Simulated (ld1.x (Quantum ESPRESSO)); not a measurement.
# Pseudopotential generation for cerium: PAW, PBE

Task: generate the file, and judge it by its errors in other configurations, its logarithmic derivatives, its ghosts and its cutoff.

Program: ld1.x (Quantum ESPRESSO) 7.5. Reference atom: PBE, scalar-relativistic, spherical and spin-unpolarised. All values are calculated.

## 1. Settings

The settings as typed:

| Property | Result |
| --- | --- |
| element | cerium (Ce, Z = 58) |
| type | PAW |
| frozen core | [Kr] 4d10 |
| valence charge | 12 |
| reference configuration | 4f1 5s2 5p6 5d1 6s2 6p0 |
| partial waves | 5s (bound): rcut 2.15, rcutus 2.55 bohr; 6s (bound): rcut 2.15, rcutus 2.55 bohr; 5p (bound): rcut 2.30, rcutus 2.65 bohr; 6p (bound, empty): rcut 2.30, rcutus 2.65 bohr; 5d (bound): rcut 2.45, rcutus 2.60 bohr; 5d channel at 0.1 Ry: rcut 2.45, rcutus 2.60 bohr; 4f (bound): rcut 1.80, rcutus 1.95 bohr; 4f channel at 0.3 Ry: rcut 1.80, rcutus 1.95 bohr |
| local potential | all-electron potential smoothed inside 1.50 bohr (lloc = -1) |
| core correction | not asked for |
| augmentation charge | PSQ, inside the norm-conserving radii |

The outer shells as boxes (Hund's rule for the drawing; the calculation is spin-unpolarised):

```
[Kr] core
4d [↑↓][↑↓][↑↓][↑↓][↑↓]
4f [↑ ][  ][  ][  ][  ][  ][  ]
5s [↑↓]
5p [↑↓][↑↓][↑↓]
5d [↑ ][  ][  ][  ][  ]
6s [↑↓]
6p [  ][  ][  ]
```

The nodes and maxima of the atom's own shells, from an earlier all-electron run, set the scale for the radii.

All-electron outer shells of the reference configuration (PBE, scalar-relativistic, ld1.x):

```
shell  level (eV)  outermost node (bohr)  outermost maximum (bohr)
   4p     -211.06                   0.33                      0.62
   4d     -110.49                   0.31                      0.66
   5s      -40.59                   0.75                      1.37
   5p      -23.22                   0.81                      1.55
   4f       -5.38                      –                      0.71
   6s       -3.74                   1.82                      3.72
   5d       -3.06                   0.92                      2.15
   6p       -1.35                   2.16                      4.90
```

## 2. Generating the potential

Contents of Ce.in:

```
 &input
   title='Ce', zed=58., rel=1, dft='PBE', iswitch=3,
   config='[Xe] 4f1 5d1 6s2 6p0',
   nld=4, rlderiv=2.90, eminld=-5.0, emaxld=5.0, deld=0.02
 /
 &inputp
   pseudotype=3, lpaw=.true., tm=.true., lloc=-1, rcloc=1.50,
   nlcc=.false.,
   which_augfun='PSQ', rmatch_augfun_nc=.true.,
   file_pseudopw='Ce.UPF', file_wfcaegen='ae.wfc', file_wfcncgen='nc.wfc', file_beta='beta', file_chi='chi', file_wfcusgen='us.wfc'
 /
8
5S  1  0   2.00   0.00  2.15  2.55  0.0
6S  2  0   2.00   0.00  2.15  2.55  0.0
5P  2  1   6.00   0.00  2.30  2.65  0.0
6P  3  1   0.00   0.00  2.30  2.65  0.0
5D  3  2   1.00   0.00  2.45  2.60  0.0
5D  3  2   0.00   0.10  2.45  2.60  0.0
4F  4  3   1.00   0.00  1.80  1.95  0.0
4F  4  3   0.00   0.30  1.80  1.95  0.0
 &test
   configts(1)='4f1 5s2 5p6 5d1 6s2 6p0'
 /
```

Command:

```bash
$ ld1.x < Ce.in > Ce.out
```

What the program wrote to Ce.out (without the banner and most projector matrices):

```text
     Program LD1 v.7.5
     --------------------------- All-electron run ----------------------------

     Ce
     scalar relativistic calculation

     atomic number is 58.00
     dft =PBE   lsd =0 sic =0 latt =0  beta=0.20 tr2=1.0E-14
     Exchange-correlation= PBE
                           (   1   4   3   4   0   0   0)
     mesh =1255 r(mesh) = 100.94310 a.u. xmin = -7.00 dx = 0.01250
     1 Ry =  13.60569312 eV, c = 137.03599908

     n l     nl                  e(Ry)          e(Ha)          e(eV)
     1 0     1S 1( 2.00)     -2959.8822     -1479.9411    -40271.2494
     2 0     2S 1( 2.00)      -473.9186      -236.9593     -6447.9906
     2 1     2P 1( 6.00)      -424.4245      -212.2122     -5774.5890
     3 0     3S 1( 2.00)      -102.0511       -51.0255     -1388.4756
     3 1     3P 1( 6.00)       -86.3125       -43.1563     -1174.3417
     4 0     4S 1( 2.00)       -20.6496       -10.3248      -280.9523
     4 1     4P 1( 6.00)       -15.5126        -7.7563      -211.0600
     3 2     3D 1(10.00)       -63.9638       -31.9819      -870.2723
     5 0     5S 1( 2.00)        -2.9833        -1.4916       -40.5896
     5 1     5P 1( 6.00)        -1.7070        -0.8535       -23.2249
     4 2     4D 1(10.00)        -8.1205        -4.0602      -110.4850
     4 3     4F 1( 1.00)        -0.3955        -0.1978        -5.3816
     5 2     5D 1( 1.00)        -0.2248        -0.1124        -3.0589
     6 0     6S 1( 2.00)        -0.2752        -0.1376        -3.7445
     6 1     6P 1( 0.00)        -0.0991        -0.0495        -1.3482

     final scf error:  9.3E-15 reached in  34 iterations

     Etot =  -17720.920199 Ry,   -8860.460100 Ha, -241105.402090 eV

     Ekin =   18783.408991 Ry,    9391.704496 Ha,  255561.298541 eV
     Encl =  -42926.196824 Ry,  -21463.098412 Ha, -584040.660919 eV
     Eh   =    6840.264268 Ry,    3420.132134 Ha,   93066.536514 eV
     Exc  =    -418.396635 Ry,    -209.198318 Ha,   -5692.576226 eV

     normalization and overlap integrals

     s(1S/1S) =  1.000000  <r> =   0.0246  <r2> =    0.0008  r(max) =   0.0158
     s(2S/2S) =  1.000000  <r> =   0.1052  <r2> =    0.0131  r(max) =   0.0887
     s(2P/2P) =  1.000000  <r> =   0.0924  <r2> =    0.0104  r(max) =   0.0717
     s(3S/3S) =  1.000000  <r> =   0.2786  <r2> =    0.0887  r(max) =   0.2534
     s(3P/3P) =  1.000000  <r> =   0.2767  <r2> =    0.0887  r(max) =   0.2502
     s(4S/4S) =  1.000000  <r> =   0.6373  <r2> =    0.4581  r(max) =   0.5928
     s(4P/4P) =  1.000000  <r> =   0.6748  <r2> =    0.5175  r(max) =   0.6154
     s(3D/3D) =  1.000000  <r> =   0.2536  <r2> =    0.0758  r(max) =   0.2049
     s(5S/5S) =  1.000000  <r> =   1.5175  <r2> =    2.5863  r(max) =   1.3697
     s(5P/5P) =  1.000000  <r> =   1.7596  <r2> =    3.5093  r(max) =   1.5520
     s(4D/4D) =  1.000000  <r> =   0.7442  <r2> =    0.6422  r(max) =   0.6551
     s(4F/4F) =  1.000000  <r> =   1.1051  <r2> =    1.6272  r(max) =   0.7061
     s(5D/5D) =  1.000000  <r> =   2.9518  <r2> =   10.5529  r(max) =   2.1480
     s(6S/6S) =  1.000000  <r> =   4.3478  <r2> =   21.4049  r(max) =   3.7231
     s(6P/6P) =  1.000000  <r> =   5.9220  <r2> =   40.2248  r(max) =   4.9016

     ------------------------ End of All-electron run ------------------------

     --------------------- Generating PAW atomic setup --------------------

      Generating local potential from pseudized AE potential:
      Matching radius rcloc =   1.5000

      Local pseudo, rcloc= 1.514 Estimated cut-off energy=    10.77 Ry

      Computing core charge for PAW:

       r > 1.09 : true rho core
       r < 1.09 : rho core = a sin(br)/r    a=  16.30  b=   2.48

      Integrated core pseudo-charge :   9.12
      Wfc-us  5S rcutus= 2.559  Estimated cut-off energy=     8.58 Ry
      Wfc-us  6S rcutus= 2.559  Estimated cut-off energy=    17.36 Ry
      Wfc-us  5P rcutus= 2.624  Estimated cut-off energy=    12.33 Ry
      Wfc-us  6P rcutus= 2.624  Estimated cut-off energy=    22.36 Ry
      Wfc-us  5D rcutus= 2.624  Estimated cut-off energy=    16.44 Ry
      Wfc-us  5D rcutus= 2.624  Estimated cut-off energy=    17.33 Ry
      Wfc-us  4F rcutus= 1.944  Estimated cut-off energy=    42.36 Ry
      Wfc-us  4F rcutus= 1.944  Estimated cut-off energy=    67.66 Ry

     Required augmentation: PSQ   radius:    2.650000

     Q pseudized with Bessel functions
     Expected ecutrho=     197.1962 due to l1=  3   l2=  3

     Estimated PAW energy = -481.606141 Ryd

     The PAW screened D coefficients
     9.96982     6.13284     0.00000     0.00000     0.00000     0.00000
     0.00000     0.00000
     6.13284     3.53904     0.00000     0.00000     0.00000     0.00000
     0.00000     0.00000
     0.00000     0.00000     2.01333     1.22688     0.00000     0.00000
     0.00000     0.00000
     0.00000     0.00000     1.22688     0.57013     0.00000     0.00000
     0.00000     0.00000
     0.00000     0.00000     0.00000     0.00000     0.35559     0.27845
     0.00000     0.00000
     0.00000     0.00000     0.00000     0.00000     0.27845     0.21931
     0.00000     0.00000
     0.00000     0.00000     0.00000     0.00000     0.00000     0.00000
    -1.00355    -0.56893
     0.00000     0.00000     0.00000     0.00000     0.00000     0.00000
    -0.56893    -0.71638

     The PAW descreened D coefficients (US)
     2.76689     0.62819     0.00000     0.00000     0.00000     0.00000
     0.00000     0.00000
     0.62819    -2.00091     0.00000     0.00000     0.00000     0.00000
     0.00000     0.00000
     0.00000     0.00000     1.77200     0.05124     0.00000     0.00000
     0.00000     0.00000
     0.00000     0.00000     0.05124    -0.47252     0.00000     0.00000
     0.00000     0.00000
     0.00000     0.00000     0.00000     0.00000     0.76911     0.55046
     0.00000     0.00000
     0.00000     0.00000     0.00000     0.00000     0.55046     0.40291
     0.00000     0.00000
     0.00000     0.00000     0.00000     0.00000     0.00000     0.00000
    11.83241     5.88172
     0.00000     0.00000     0.00000     0.00000     0.00000     0.00000
     5.88172     1.92452

     ------------------- End of pseudopotential generation -------------------

     [... the all-electron block is printed once more ...]


     Computing logarithmic derivative in   2.91779
     Computing logarithmic derivative in   2.91779
     Computing the partial wave expansion
     R is outside the sphere for l=    0 j= 0.00
     R is outside the sphere for l=    0 j= 0.00
     R is outside the sphere for l=    1 j= 0.00
     R is outside the sphere for l=    1 j= 0.00
     R is outside the sphere for l=    2 j= 0.00
     R is outside the sphere for l=    2 j= 0.00
     R is outside the sphere for l=    3 j= 0.00
     R is outside the sphere for l=    3 j= 0.00

     ---------------------- Testing the pseudopotential ----------------------

     Ce
     scalar relativistic calculation

     atomic number is 58.00   valence charge is 12.00
     dft = SLA  PW   PBX  PBC   lsd =0 sic =0 latt =0  beta=0.20 tr2=1.0E-14
     mesh =1255 r(mesh) = 100.94310 xmin = -7.00 dx = 0.01250

     n l     nl             e AE (Ry)        e PS (Ry)    De AE-PS (Ry)
     4 3     4F   1( 1.00)       -0.39554       -0.39550       -0.00005
     1 0     5S   1( 2.00)       -2.98328       -2.98326       -0.00002
     2 1     5P   1( 6.00)       -1.70700       -1.70698       -0.00001
     3 2     5D   1( 1.00)       -0.22482       -0.22482       -0.00000
     2 0     6S   1( 2.00)       -0.27522       -0.27521       -0.00000
     3 1     6P   1( 0.00)       -0.09909       -0.09909       -0.00000

     eps = 5.5E-15  iter = 15

     Etot =  -17720.920199 Ry,   -8860.460100 Ha, -241105.402090 eV
     Etotps =  -481.606134 Ry,    -240.803067 Ha,   -6552.585266 eV

     Ekin =     138.419551 Ry,      69.209775 Ha,    1883.293928 eV
     Encl =    -264.567589 Ry,    -132.283794 Ha,   -3599.625424 eV
     Ehrt =      62.938646 Ry,      31.469323 Ha,     856.323900 eV
     Ecxc =    -418.396742 Ry,    -209.198371 Ha,   -5692.577670 eV

     ---------------------- End of pseudopotential test ----------------------
```

Wall time 2.6 s (1 thread of Neoverse-V2, shared host). This counts the later configuration tests of the new file too.

Partial waves on a coarse radial grid (AE all-electron, PS pseudo):

| r (bohr) | 6p AE | 6p PS | 5d AE | 5d PS |
| --- | --- | --- | --- | --- |
| 0.132 | -0.0344 | -0.0117 | 0.1679 | 0.0008 |
| 0.265 | -0.0467 | -0.0454 | 0.0599 | 0.0067 |
| 0.398 | 0.0715 | -0.0964 | -0.1689 | 0.0219 |
| 0.530 | 0.1150 | -0.1569 | -0.2730 | 0.0492 |
| 0.663 | 0.0742 | -0.2195 | -0.2424 | 0.0903 |
| 0.795 | -0.0035 | -0.2749 | -0.1330 | 0.1440 |
| 0.928 | -0.0823 | -0.3170 | 0.0073 | 0.2089 |
| 1.060 | -0.1427 | -0.3401 | 0.1466 | 0.2801 |
| 1.193 | -0.1802 | -0.3426 | 0.2727 | 0.3542 |
| 1.325 | -0.1946 | -0.3249 | 0.3775 | 0.4250 |
| 1.458 | -0.1898 | -0.2898 | 0.4615 | 0.4891 |
| 1.590 | -0.1698 | -0.2423 | 0.5243 | 0.5422 |
| 1.723 | -0.1386 | -0.1869 | 0.5692 | 0.5827 |
| 1.855 | -0.1002 | -0.1291 | 0.5985 | 0.6096 |
| 1.988 | -0.0571 | -0.0718 | 0.6152 | 0.6240 |
| 2.120 | -0.0122 | -0.0181 | 0.6217 | 0.6278 |
| 2.252 | 0.0331 | 0.0315 | 0.6203 | 0.6237 |
| 2.385 | 0.0780 | 0.0778 | 0.6130 | 0.6141 |
| 2.518 | 0.1211 | 0.1211 | 0.6011 | 0.6013 |
| 2.650 | 0.1618 | 0.1618 | 0.5862 | 0.5862 |
| 2.782 | 0.1998 | 0.1998 | 0.5691 | 0.5691 |
| 2.915 | 0.2354 | 0.2354 | 0.5504 | 0.5504 |
| 3.048 | 0.2682 | 0.2682 | 0.5308 | 0.5308 |
| 3.180 | 0.2978 | 0.2978 | 0.5108 | 0.5108 |
| 3.312 | 0.3247 | 0.3247 | 0.4908 | 0.4908 |
| 3.445 | 0.3490 | 0.3490 | 0.4706 | 0.4706 |

(Continued in part 2 of 2.)
